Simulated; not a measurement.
# Lu3As2Pb3: from a guess to a relaxed structure, part 2 of 2

Where does this trial cell of Lu3As2Pb3 go when cell and atoms are let free?

DFT PBE, scalar-relativistic, plane waves, PAW. Earlier steps stand in the parts before.

### 4 Full relaxation

The end of the coarse run is made exact in the group found at a tolerance of 0.06 Å and reduced to its primitive cell.

Input file input.yaml:

```yaml
crystal:
  lattice:
    - [5.4070329798, 0.0, 0.0]
    - [-2.7035164899, 4.6826279196, 0.0]
    - [0.0, 0.0, 12.260897674]
  atoms:
    - { symbol: Lu, position: [0.0, 0.0, 0.2625738197] }
    - { symbol: Lu, position: [0.0, 0.0, 0.7374261803] }
    - { symbol: Lu, position: [0.0, 0.0, 0.0] }
    - { symbol: As, position: [0.3333333333, 0.6666666667, 0.0] }
    - { symbol: As, position: [0.6666666667, 0.3333333333, 0.0] }
    - { symbol: Pb, position: [0.3333333333, 0.6666666667, 0.5] }
    - { symbol: Pb, position: [0.6666666667, 0.3333333333, 0.5] }
    - { symbol: Pb, position: [0.0, 0.0, 0.5] }
basis:
  ecutwfc: 420
kpoints:
  mp_grid: { grid: [9, 9, 4] }
hamiltonian:
  xc: pbe
scf:
  occupations: { method: gaussian, width: 0.1 }
output:
  forces: true
  stress: true
  eigenvalues: true
relax:
  adjacent_minimum: "off"
  f_tol: 0.01
  max_steps: 80
  cell: { stress_tol: 0.05 }
```

Command:

```console
dft run input.yaml --threads 1 --pin off --max-ram 2560MiB --backend cpu --events-out ev --progress --plain --runs-dir out
```

Log, cut to the lines that bear on the results:

```text
Warning: RAYON_NUM_THREADS=1 ignored (pool sized by the plan → 1); use --threads N
[...]
Pseudopotentials: kind: paw
Pseudopotential: Lu, paw, valence charge 25, recommended cutoff 420 eV (normal), Lu.paw
Pseudopotential: As, paw, valence charge 15, recommended cutoff 420 eV (normal), As.paw
Pseudopotential: Pb, paw, valence charge 14, recommended cutoff 420 eV (normal), Pb.paw
Functional definition: PBE
[...]
Crystal: 8 atoms, lattice volume = 310.435 Å³
Basis set: ecut = 420 eV, 6071 PW (Γ), exchange–correlation on 80×80×180 points (8 copies of the dense FFT grid, shifted against one another)
Bands: 89, of which v1, the nominal top of the filled ones, is band 74 counted from 1 (73 counted from 0)
Symmetry: 24 space group operations
Space group: P6/mmm (ITA 191), of the structure as read, at distance tolerance 6.8e-5 Å
k-points: 36 of 324
[...]
  cell:  # Å, volume = 307.9254 Å³
    - [5.386877293415336, -6.151804374645492e-34, -2.8195770050458503e-34]
    - [-2.693438646707668, 4.66517258316724, 3.2272834807774466e-34]
    - [-6.393625722648243e-34, 4.758891873107499e-34, 12.252952247364037]
  atoms:
    - { symbol: Lu, position: [1.192888331178078e-35, 1.6066114956021537e-35, 0.26061194426740575] }
    - { symbol: Lu, position: [3.132905228293663e-35, -4.498512187686031e-36, 0.7393880557325941] }
    - { symbol: Lu, position: [6.664687042561659e-36, -1.8208263616824412e-35, -5.526727127332554e-22] }
    - { symbol: As, position: [0.33333333333333326, 0.6666666666666665, -5.526727127332512e-22] }
    - { symbol: As, position: [0.6666666666666665, 0.33333333333333326, -5.526727127332575e-22] }
    - { symbol: Pb, position: [0.33333333333333326, 0.6666666666666665, 0.49999999999999994] }
    - { symbol: Pb, position: [0.6666666666666665, 0.33333333333333326, 0.49999999999999994] }
    - { symbol: Pb, position: [2.048099378989962e-35, -1.1353387902255219e-35, 0.49999999999999994] }
```

Wall time 5.2 min (1 thread of Arm Neoverse V1, shared host); peak memory 1 GiB.

Relaxation path:

| step | E - E(step 1) (eV/cell) | largest force component (eV/Å) | pressure (GPa) | volume (Å³) |
| --- | --- | --- | --- | --- |
| 1 | 0.0000 | 0.1783 | -0.24 | 310.44 |
| 2 | -0.0068 | 0.0130 | 0.10 | 307.19 |
| 3 | -0.0078 | 0.0051 | -0.01 | 307.93 |
| 4 | -0.0075 | 0.0051 | -0.01 | 307.93 |

Step 1 is the start. Step 4 repeats the geometry before it on a plane-wave basis chosen anew for that cell, so its energy need not be comparable with the rows above.

|  | before | after | change |
| --- | --- | --- | --- |
| a (Å) | 5.407 | 5.387 | -0.4 % |
| b (Å) | 5.407 | 5.387 | -0.4 % |
| c (Å) | 12.261 | 12.253 | -0.1 % |
| volume (Å³/atom) | 38.80 | 38.49 | -0.8 % |
| shortest distance (Å) | 2.911 | 2.933 | +0.8 % |
| space group (0.01 Å) | P6/mmm | P6/mmm | same |

The run keeps the 24 symmetry operations of the start, so it could not have lowered the symmetry.

### 5 Summary of results

This closing draws on all 2 parts. Changes of volume or cell count from the first structure of part 1.

| quantity | value |
| --- | --- |
| symmetry at the end (tolerance 0.05 Å) | space group P6/mmm (No. 191) |
| conventional cell | a = 5.387 Å, b = 5.387 Å, c = 12.253 Å, α = 90.00°, β = 90.00°, γ = 120.00° |
| volume | 38.49 Å³/atom |
| energy over the elements | +0.65 eV/atom |
| gap on the mesh | none (metal) |

What this shows: The space group P6/mmm (No. 191) is kept, and the volume per atom grows by 46.9 % from the first guess. With a positive formation energy it can't be a ground state. No finished test with a distortion of lower symmetry is shown, so the end may be a saddle point. The runs treat Lu, Pb without spin-orbit coupling. Where forces pass 15 eV/Å atoms stand far too close, the PAW spheres overlap strongly and those numbers are rough.
